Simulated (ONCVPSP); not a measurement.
**How the radius of the s waves shapes an ONCV potential for Rb**

One potential is built and tested. Then the radius of the s waves is changed, to learn what it costs or gains.

Program: ONCVPSP 4.0.1. Reference atom: LDA (Perdew-Wang 92), scalar-relativistic, spherical and spin-unpolarised. All values are calculated.

## (1) Starting point

The settings as typed:

```
element                 : rubidium (Rb, Z = 37)
type                    : optimised norm-conserving Vanderbilt (ONCV)
frozen core             : [Ar] 3d10 4s2
valence charge          : 7
reference configuration : 4p6 5s0.75 (charge +0.25)
partial waves           : 5s: rc 3.45 bohr, ncon 4, nbas 8, qcut 2 1/bohr, 2 projectors, debl 0.8 Ha; 4p: rc 2.20 bohr, ncon 4, nbas 7, qcut 7.3 1/bohr, 1 projector; d scattering state at 0.28 Ha: rc 3.60 bohr, ncon 3, nbas 8, qcut 2.5 1/bohr, 1 projector
local potential         : polynomial inside 1.60 bohr (lpopt 5, dvloc0 4 Ha)
core correction         : Teter function, fcfact 4.25, rcfact 1.65
```

## (2) The first potential

Contents of Rb.dat:

```
# ATOM AND REFERENCE CONFIGURATION
# atsym  z   nc   nv     iexc    psfile
  Rb 37.00    7    2  -001012      upf
#
#   n    l    f
    1    0    2.00
    2    0    2.00
    2    1    6.00
    3    0    2.00
    3    1    6.00
    3    2   10.00
    4    0    2.00
    4    1    6.00
    5    0    0.75
#
# PSEUDOPOTENTIAL AND OPTIMIZATION
# lmax
    2
#
#   l,   rc,      ep,       ncon, nbas, qcut
    0    3.45    0.00    4    8    2.00
    1    2.20    0.00    4    7    7.30
    2    3.60    0.28    3    8    2.50
#
# LOCAL POTENTIAL
# lloc, lpopt,  rc(5),   dvloc0
    4    5    1.60    4.00
#
# VANDERBILT-KLEINMAN-BYLANDER PROJECTORs
# l, nproj, debl
    0    2    0.80
    1    1    2.50
    2    1    1.90
#
# MODEL CORE CHARGE
# icmod, fcfact, rcfact
    3    4.25    1.65
#
# LOG DERIVATIVE ANALYSIS
# epsh1, epsh2, depsh
   -2.00    5.00    0.02
#
# OUTPUT GRID
# rlmax, drl
    6.00    0.01
#
# TEST CONFIGURATIONS
# ncnf
    4
# nvcnf
#   n    l    f
    2
    4    1    6.00
    5    0    1.00
#
    2
    4    1    6.00
    5    0    0.00
#
    2
    4    1    6.00
    5    0    0.50
#
    3
    4    1    6.00
    5    0    0.00
    5    1    1.00
#
```

Started as:

```console
oncvpsp.x < Rb.dat > Rb.out
```

Output in Rb.out (without the consistency checks and plot data):

```text
ONCVPSP  (Optimized Norm-Conservinng Vanderbilt PSeudopotential)
scalar-relativistic version 4.0.1

#   n    l    f        energy (Ha)
    1    0    2.00    -5.5165880E+02
    2    0    2.00    -7.3748126E+01
    2    1    6.00    -6.5441591E+01
    3    0    2.00    -1.0962685E+01
    3    1    6.00    -8.2991087E+00
    3    2   10.00    -3.8779564E+00
    4    0    2.00    -1.2229937E+00
    4    1    6.00    -6.3698313E-01
    5    0    0.75    -1.2165016E-01

Reference configufation results
  iterations    23
  all-electron total energy (Ha)   -2.97762001D+03

Begin loop to  construct optimized pseudo wave functions
and semi-local pseudopoentials for all angular momenta

   Wellstate for l =  0  n =  7
     eigenvalue =   0.6783
     asymptotic potential =   1.1783
     half-point radius =  8.1026

Calculating optimized projector #   1

 for l=   0

    Fraction of norm inside rc  0.210354
    Optimizing pswf for qcut=   1.99 a_B^-1,  ecut=   1.99 Ha
    Residual kinetic energy error=  3.27D-05 Ha

    Energy error per electron        Cutoff
         Ha          eV             Ha
         0.01000     0.27211        0.58
         0.00100     0.02721        1.23
         0.00010     0.00272        1.72
         0.00001     0.00027        5.31

Calculating optimized projector #   2

 for l=   0

    Fraction of norm inside rc  0.173382
    Optimizing pswf for qcut=   1.99 a_B^-1,  ecut=   1.99 Ha
    Residual kinetic energy error=  3.31D-03 Ha

    Energy error per electron        Cutoff
         Ha          eV             Ha
         0.01000     0.27211        1.67
         0.00100     0.02721        9.65
         0.00010     0.00272       18.92
         0.00001     0.00027       23.30

Calculating optimized projector #   1

 for l=   1

    Fraction of norm inside rc  0.794066
    Optimizing pswf for qcut=   7.31 a_B^-1,  ecut=  26.70 Ha
    Residual kinetic energy error=  2.33D-08 Ha

    Energy error per electron        Cutoff
         Ha          eV             Ha
         0.01000     0.27211        4.86
         0.00100     0.02721        9.25
         0.00010     0.00272       15.40
         0.00001     0.00027       18.83

WARNING wellstate: moderately localized bound state found for n= 4 l=  2
WARNING scattering state with energy  0.05000000
WARNING will be used for the first projector

   Wellstate for l =  2  n =  5
     eigenvalue =   0.0500
     asymptotic potential =   0.5500
     half-point radius = 21.8183

Calculating optimized projector #   1

 for l=   2

    Fraction of norm inside rc  0.223472
    Optimizing pswf for qcut=   2.50 a_B^-1,  ecut=   3.13 Ha
    Residual kinetic energy error=  1.06D-03 Ha

    Energy error per electron        Cutoff
         Ha          eV             Ha
         0.01000     0.27211        2.13
         0.00100     0.02721        3.23
         0.00010     0.00272       17.28
         0.00001     0.00027       29.98

Construct Vanderbilt / Kleinmman-Bylander projectors

B matrix Hermiticity error, ll=   0
   1   2   -1.6319E-05

  Orthonormal projector coefficients  2.3470E+00  3.8632E-01

Model core correction analysis
  based on d2Exc/dn_idn_j

d2excae - all-electron derivatives

   -2.397131D-02   -3.806869D-03
   -3.803173D-03   -3.931875D-02

d2excps - pseudofunction derivatives with no core correction

   -3.380096D-02   -4.207545D-03
   -4.203749D-03   -3.982827D-02

rms 2nd derivative error    4.929567E-03

rmatch, rhocmatch    1.1459    2.5883

Teter function model core charge with specified parameters

d2excps - pseudofunction derivatives with core correction

   -2.317405D-02   -4.004940D-03
   -4.001087D-03   -3.979824D-02

rms 2nd derivative error    4.857809E-04

Pseudoatom total energy  -14.007033

Diagnostic tests using Vanderbilt-Kleinman-Bylander pseudopotentials
  1 or more projectors used as specified by nproj input data

   l    rcore       rmatch      e in        delta e   norm test  slope test

   0   3.4654859   3.5707056  -0.1216502  -0.0000000   1.0000049   1.0000031
   0   3.4654859   3.5707056   0.6783498  -0.0000000   1.0000361   1.0000361

   1   2.2126646   2.2798459  -0.6369831  -0.0000015   0.9999978   1.0000043

   2   3.6136826   3.7234018   0.0500000  -0.0001041   0.9999179   0.9999179

 Testing for bound ghosts
   n   l    E NL Schr. Eq   E Basis Diag.   E Cutoff

   1   0       -0.121650       -0.118532     21.63

   2   1       -0.636985       -0.636882     31.65

       2                       -0.021955     19.79  WARNING - GHOST(-)

 Testing for highly-localized positive-energy ghosts
       l    <radius>/rc     E Basis Diag.   E Cutoff

       0        0.414384        0.414019     21.63  WARNING - GHOST(+)

Test configuration 0

   n   l     f        eae           eps        diff
   1   0  2.0000 -551.65879703
   2   0  2.0000  -73.74812646
   2   1  6.0000  -65.44159068
   3   0  2.0000  -10.96268454
   3   1  6.0000   -8.29910871
   3   2 10.0000   -3.87795637
   4   0  2.0000   -1.22299370
   4   1  6.0000   -0.63698313   -0.63698460   -1.47D-06
   5   0  0.7500   -0.12165016   -0.12165018   -2.34D-08

    Total energies and differences
      AE_ref= -2.97762001D+03  AE_tst= -2.97762001D+03  dif=  0.00D+00
      PS_ref= -1.40070334D+01  PS_tst= -1.40070334D+01  dif=  7.11D-15
      PSP excitation error= -7.11D-15

Test configuration 1

   n   l     f        eae           eps        diff
   1   0  2.0000 -551.61044351
   2   0  2.0000  -73.69978782
   2   1  6.0000  -65.39325639
   3   0  2.0000  -10.91436472
   3   1  6.0000   -8.25079221
   3   2 10.0000   -3.82964412
   4   0  2.0000   -1.17489062
   4   1  6.0000   -0.58919566   -0.58959366   -3.98D-04
   5   0  1.0000   -0.08683582   -0.08686374   -2.79D-05

    Total energies and differences
      AE_ref= -2.97762001D+03  AE_tst= -2.97764604D+03  dif= -2.60D-02
      PS_ref= -1.40070334D+01  PS_tst= -1.40330647D+01  dif= -2.60D-02
      PSP excitation error=  4.72D-06

Test configuration 2

   n   l     f        eae           eps        diff
   1   0  2.0000 -551.82572647
   2   0  2.0000  -73.91498313
   2   1  6.0000  -65.60842223
   3   0  2.0000  -11.12944385
   3   1  6.0000   -8.46585028
   3   2 10.0000   -4.04467679
   4   0  2.0000   -1.38863400
   4   1  6.0000   -0.80084948   -0.79869296    2.16D-03

    Total energies and differences
      AE_ref= -2.97762001D+03  AE_tst= -2.97748896D+03  dif=  1.31D-01
      PS_ref= -1.40070334D+01  PS_tst= -1.38760671D+01  dif=  1.31D-01
      PSP excitation error=  8.25D-05

Test configuration 3

   n   l     f        eae           eps        diff
   1   0  2.0000 -551.71105964
   2   0  2.0000  -73.80036597
   2   1  6.0000  -65.49382457
   3   0  2.0000  -11.01489571
   3   1  6.0000   -8.35131526
   3   2 10.0000   -3.93015696
   4   0  2.0000   -1.27489518
   4   1  6.0000   -0.68844957   -0.68790952    5.40D-04
   5   0  0.5000   -0.15760347   -0.15754920    5.43D-05

    Total energies and differences
      AE_ref= -2.97762001D+03  AE_tst= -2.97758512D+03  dif=  3.49D-02
      PS_ref= -1.40070334D+01  PS_tst= -1.39721456D+01  dif=  3.49D-02
      PSP excitation error=  4.92D-06

Test configuration 4

   n   l     f        eae           eps        diff
   1   0  2.0000 -551.66465926
   2   0  2.0000  -73.75410891
   2   1  6.0000  -65.44752122
   3   0  2.0000  -10.96874691
   3   1  6.0000   -8.30515854
   3   2 10.0000   -3.88400062
   4   0  2.0000   -1.22882370
   4   1  6.0000   -0.64192252   -0.63948339    2.44D-03
   5   1  1.0000   -0.05034853   -0.05035483   -6.29D-06

    Total energies and differences
      AE_ref= -2.97762001D+03  AE_tst= -2.97758658D+03  dif=  3.34D-02
      PS_ref= -1.40070334D+01  PS_tst= -1.39737348D+01  dif=  3.33D-02
      PSP excitation error=  1.36D-04
```

Run time: 3 s. Hardware: 1 thread, shared host.

The projector energies used in the d channel were 0.050 Ha; the program set a typed value aside.

All-electron and pseudo partial waves u(r) = r·R(r), from the program's wave files:

```csv
r (bohr),4p AE,4p PS
0.180,0.0280,0.0310
0.360,-0.4046,0.1203
0.540,-0.2146,0.2564
0.720,0.1710,0.4187
0.900,0.5004,0.5798
1.080,0.7119,0.7121
1.260,0.8160,0.7959
1.440,0.8409,0.8255
1.620,0.8146,0.8076
1.800,0.7584,0.7565
1.980,0.6873,0.6871
2.160,0.6111,0.6111
2.340,0.5358,0.5358
2.520,0.4647,0.4647
2.700,0.3998,0.3998
2.880,0.3418,0.3418
3.060,0.2907,0.2907
3.240,0.2462,0.2462
3.420,0.2079,0.2079
3.600,0.1750,0.1750
3.780,0.1470,0.1470
3.960,0.1233,0.1233
4.140,0.1032,0.1032
4.320,0.0863,0.0863
4.500,0.0721,0.0721
4.680,0.0601,0.0601
```

Densities times 4π (e/bohr³); a dash where the program caps the true core:

```csv
r (bohr),pseudo valence,true core,model core
0.180,0.1776,–,10.69
0.540,1.353,–,8.483
0.900,2.491,9.159,5.285
1.260,2.397,1.687,2.521
1.620,1.496,0.5503,0.8784
1.980,0.7305,0.1829,0.2027
2.340,0.3255,0.05795,0.02435
2.700,0.1447,0.01779,0.0004742
3.060,0.06843,0.005371,0.000207
3.420,0.03625,0.001611,9.819e-05
3.780,0.02183,0.0004825,4.788e-08
4.140,0.01463,0.0001447,1.05e-05
4.500,0.01049,4.353e-05,2.3e-06
```

## (3) Transferability, from the output's test configurations

Energies count from the reference configuration 4p6 5s0.75; the error is all-electron less pseudo.

```csv
valence configuration,charge,ΔE all-electron (eV),error AE − PS (meV)
4p6 5s1,0,-0.708,+0.1
4p6 5s0,+1,3.566,+2.2
4p6 5s0.5,+0.5,0.949,+0.1
4p6 5s0 5p1,0,0.910,+3.7
```

## (4) Scattering by logarithmic derivatives

Taken from the files of the generation run. The phase is arctan(r·R′/R) of the radial function R, unwrapped, with energies in Ha. A pole is an energy at which the radial function vanishes at the test radius. The pseudo phase is shifted by a multiple of π to meet the all-electron one at the reference energy. Levels narrower than the energy grid can be missing from the poles. 

| channel | radius (bohr) | reference (Ha) | poles AE | poles PS | window around the reference with phases within 0.05 rad (Ha) | largest difference near zero (rad) |
| --- | --- | --- | --- | --- | --- | --- |
| s | 3.51 | -0.12 | -1.21, 0.71, 3.30 | 0.71, 2.48 | -1.1 to 1.5 | 0.009 |
| p | 2.24 | -0.64 | -0.12, 4.67 | -0.13, 4.11 | below 1.0 | 0.008 |
| d | 3.66 | 0.05 | 0.25, 1.72, 4.14 | 0.26, 1.35, 4.25 | below 0.4 | 0.036 |

Phases (rad) along the scan:

```csv
E (Ha),d AE,d PS,p AE,p PS
-1.98,1.410,1.407,1.168,1.167
-1.62,1.389,1.387,1.032,1.030
-1.26,1.359,1.357,0.656,0.651
-0.90,1.308,1.306,-0.580,-0.583
-0.54,1.193,1.194,-1.319,-1.319
-0.18,0.565,0.586,-1.547,-1.549
0.18,-1.481,-1.474,-1.673,-1.678
0.54,-1.957,-1.821,-1.785,-1.797
0.90,-4.131,-3.209,-1.932,-1.967
1.26,-4.572,-4.620,-2.219,-2.344
1.62,-4.690,-5.017,-2.978,-3.356
1.98,-4.775,-7.049,-3.927,-4.135
2.34,-4.912,-7.592,-4.301,-4.400
2.70,-5.982,-7.708,-4.458,-4.521
3.06,-7.604,-7.763,-4.544,-4.592
3.42,-7.754,-7.798,-4.599,-4.642
3.78,-7.814,-7.824,-4.640,-4.681
4.14,-7.854,-7.847,-4.672,-4.715
4.50,-7.893,-7.869,-4.700,-4.749
4.86,-7.945,-7.895,-4.725,-4.785
```

## (5) Plane-wave cutoff and ghosts

From the same output: the cutoffs (Ha) at which the residual kinetic energy of the hardest occupied pseudo-wave falls to 1 and 0.1 mHa per electron are 9.2 Ha and 15 Ha.

The program's own ghost test: no bound ghost flagged but for a GHOST(-) flag that falls on a real empty level of the atom; GHOST(+) flagged for s at 11.3 eV.

Cutoff (Ha) at which the first wave of each channel reaches a given error (Ha per electron):

```csv
error,s,p,d
1.0e-02,0.6,4.9,2.1
3.2e-03,0.9,5.8,2.6
1.0e-03,1.2,9.3,3.2
3.2e-04,1.5,13.2,6.1
1.0e-04,1.7,15.4,17.3
3.2e-05,2.0,17.2,20.8
1.0e-05,5.3,18.8,30.0
```

## (6) Now with radius of the s waves (bohr) = 3.6

Rb.dat, as its differences from that of step 2:

```diff
@@ -20,3 +20,3 @@
 #   l,   rc,      ep,       ncon, nbas, qcut
-    0    3.45    0.00    4    8    2.00
+    0    3.60    0.00    4    8    2.00
     1    2.20    0.00    4    7    7.30
```

Started as:

```console
oncvpsp.x < Rb.dat > Rb.out
```

Output in Rb.out (without the consistency checks and plot data):

```text
ONCVPSP  (Optimized Norm-Conservinng Vanderbilt PSeudopotential)
scalar-relativistic version 4.0.1

[... all-electron levels as in step 2 ...]

Begin loop to  construct optimized pseudo wave functions
and semi-local pseudopoentials for all angular momenta

   Wellstate for l =  0  n =  7
     eigenvalue =   0.6783
     asymptotic potential =   1.1783
     half-point radius =  8.0805

Calculating optimized projector #   1

 for l=   0

    Fraction of norm inside rc  0.244330
    Optimizing pswf for qcut=   2.01 a_B^-1,  ecut=   2.01 Ha
    Residual kinetic energy error=  2.74D-05 Ha

    Energy error per electron        Cutoff
         Ha          eV             Ha
         0.01000     0.27211        0.59
         0.00100     0.02721        1.26
         0.00010     0.00272        1.72
         0.00001     0.00027        2.93

Calculating optimized projector #   2

 for l=   0

    Fraction of norm inside rc  0.176214
    Optimizing pswf for qcut=   2.01 a_B^-1,  ecut=   2.01 Ha
    Residual kinetic energy error=  1.53D-03 Ha

    Energy error per electron        Cutoff
         Ha          eV             Ha
         0.01000     0.27211        1.59
         0.00100     0.02721        2.80
         0.00010     0.00272       16.10
         0.00001     0.00027       19.73

Calculating optimized projector #   1

 for l=   1

    Fraction of norm inside rc  0.794066
    Optimizing pswf for qcut=   7.31 a_B^-1,  ecut=  26.70 Ha
    Residual kinetic energy error=  2.33D-08 Ha

    Energy error per electron        Cutoff
         Ha          eV             Ha
         0.01000     0.27211        4.86
         0.00100     0.02721        9.25
         0.00010     0.00272       15.40
         0.00001     0.00027       18.83

WARNING wellstate: moderately localized bound state found for n= 4 l=  2
WARNING scattering state with energy  0.05000000
WARNING will be used for the first projector

   Wellstate for l =  2  n =  5
     eigenvalue =   0.0500
     asymptotic potential =   0.5500
     half-point radius = 21.8183

Calculating optimized projector #   1

 for l=   2

    Fraction of norm inside rc  0.223472
    Optimizing pswf for qcut=   2.50 a_B^-1,  ecut=   3.13 Ha
    Residual kinetic energy error=  1.06D-03 Ha

    Energy error per electron        Cutoff
         Ha          eV             Ha
         0.01000     0.27211        2.13
         0.00100     0.02721        3.23
         0.00010     0.00272       17.28
         0.00001     0.00027       29.98

Construct Vanderbilt / Kleinmman-Bylander projectors

B matrix Hermiticity error, ll=   0
   1   2   -1.6455E-05

  Orthonormal projector coefficients  2.0977E+00  2.4996E-01

Model core correction analysis
  based on d2Exc/dn_idn_j

d2excae - all-electron derivatives

   -2.397131D-02   -3.806869D-03
   -3.803173D-03   -3.931875D-02

d2excps - pseudofunction derivatives with no core correction

   -3.380229D-02   -4.192085D-03
   -4.188283D-03   -3.984879D-02

rms 2nd derivative error    4.930157E-03

rmatch, rhocmatch    1.1459    2.5883

Teter function model core charge with specified parameters

d2excps - pseudofunction derivatives with core correction

   -2.317425D-02   -3.996711D-03
   -3.992854D-03   -3.981904D-02

rms 2nd derivative error    4.892907E-04

Pseudoatom total energy  -14.006472

Diagnostic tests using Vanderbilt-Kleinman-Bylander pseudopotentials
  1 or more projectors used as specified by nproj input data

   l    rcore       rmatch      e in        delta e   norm test  slope test

   0   3.6136826   3.7234018  -0.1216502  -0.0000000   1.0000049   1.0000024
   0   3.6136826   3.7234018   0.6783498   0.0000001   1.0000437   1.0000437

   1   2.2126646   2.2798459  -0.6369831  -0.0000015   0.9999978   1.0000043

   2   3.6136826   3.7234018   0.0500000  -0.0001041   0.9999179   0.9999179

 Testing for bound ghosts
   n   l    E NL Schr. Eq   E Basis Diag.   E Cutoff

   1   0       -0.121650       -0.119461     19.91

   2   1       -0.636985       -0.636882     31.65

       2                       -0.021955     19.79  WARNING - GHOST(-)

 Testing for highly-localized positive-energy ghosts
       l    <radius>/rc     E Basis Diag.   E Cutoff

       0        0.343351        0.374202     19.91  WARNING - GHOST(+)

Test configuration 0

   n   l     f        eae           eps        diff
   1   0  2.0000 -551.65879703
   2   0  2.0000  -73.74812646
   2   1  6.0000  -65.44159068
   3   0  2.0000  -10.96268454
   3   1  6.0000   -8.29910871
   3   2 10.0000   -3.87795637
   4   0  2.0000   -1.22299370
   4   1  6.0000   -0.63698313   -0.63698460   -1.47D-06
   5   0  0.7500   -0.12165016   -0.12165020   -4.49D-08

    Total energies and differences
      AE_ref= -2.97762001D+03  AE_tst= -2.97762001D+03  dif=  0.00D+00
      PS_ref= -1.40064721D+01  PS_tst= -1.40064721D+01  dif=  1.60D-14
      PSP excitation error= -1.60D-14

Test configuration 1

   n   l     f        eae           eps        diff
   1   0  2.0000 -551.61044351
   2   0  2.0000  -73.69978782
   2   1  6.0000  -65.39325639
   3   0  2.0000  -10.91436472
   3   1  6.0000   -8.25079221
   3   2 10.0000   -3.82964412
   4   0  2.0000   -1.17489062
   4   1  6.0000   -0.58919566   -0.58960068   -4.05D-04
   5   0  1.0000   -0.08683582   -0.08686386   -2.80D-05

    Total energies and differences
      AE_ref= -2.97762001D+03  AE_tst= -2.97764604D+03  dif= -2.60D-02
      PS_ref= -1.40064721D+01  PS_tst= -1.40325035D+01  dif= -2.60D-02
      PSP excitation error=  4.76D-06

Test configuration 2

psatom: WARNING lschvkbb convergence error n,l,iter=   1   0  49
ea(ii),et,emin,emax -2.154570E-01 -2.179864E-01 -2.179864E-01 -2.179864E-01
run_config: WARNING for fully non-local PS atom, stg. 1
 WARNING no output for configuration 3

Test configuration 3

   n   l     f        eae           eps        diff
   1   0  2.0000 -551.71105964
   2   0  2.0000  -73.80036597
   2   1  6.0000  -65.49382457
   3   0  2.0000  -11.01489571
   3   1  6.0000   -8.35131526
   3   2 10.0000   -3.93015696
   4   0  2.0000   -1.27489518
   4   1  6.0000   -0.68844957   -0.68789695    5.53D-04
   5   0  0.5000   -0.15760347   -0.15754719    5.63D-05

    Total energies and differences
      AE_ref= -2.97762001D+03  AE_tst= -2.97758512D+03  dif=  3.49D-02
      PS_ref= -1.40064721D+01  PS_tst= -1.39715845D+01  dif=  3.49D-02
      PSP excitation error=  5.11D-06

Test configuration 4

psatom: WARNING lschvkbb convergence error n,l,iter=   1   0  49
ea(ii),et,emin,emax -2.154570E-01 -2.179864E-01 -2.179864E-01 -2.179864E-01
run_config: WARNING for fully non-local PS atom, stg. 1
 WARNING no output for configuration 5
```

It took 2.9 s on 1 thread, shared host.

The projector energies used in the d channel were 0.050 Ha; the program set a typed value aside.

2 tests gave no usable energy difference (4p6 5s0; 4p6 5s0 5p1).

The tests as a table, with energies relative to 4p6 5s0.75.

| valence configuration | charge | ΔE all-electron (eV) | error AE − PS (meV) |
| --- | --- | --- | --- |
| 4p6 5s1 | 0 | -0.708 | +0.1 |
| 4p6 5s0.5 | +0.5 | 0.949 | +0.1 |

Compared with the first run, the loose cutoff stays at 9.2 Ha, the largest error in the tests that it solved is +0.1 meV (4p6 5s0.5) and there is no bound ghost.

(Continued in part 2 of 2.)
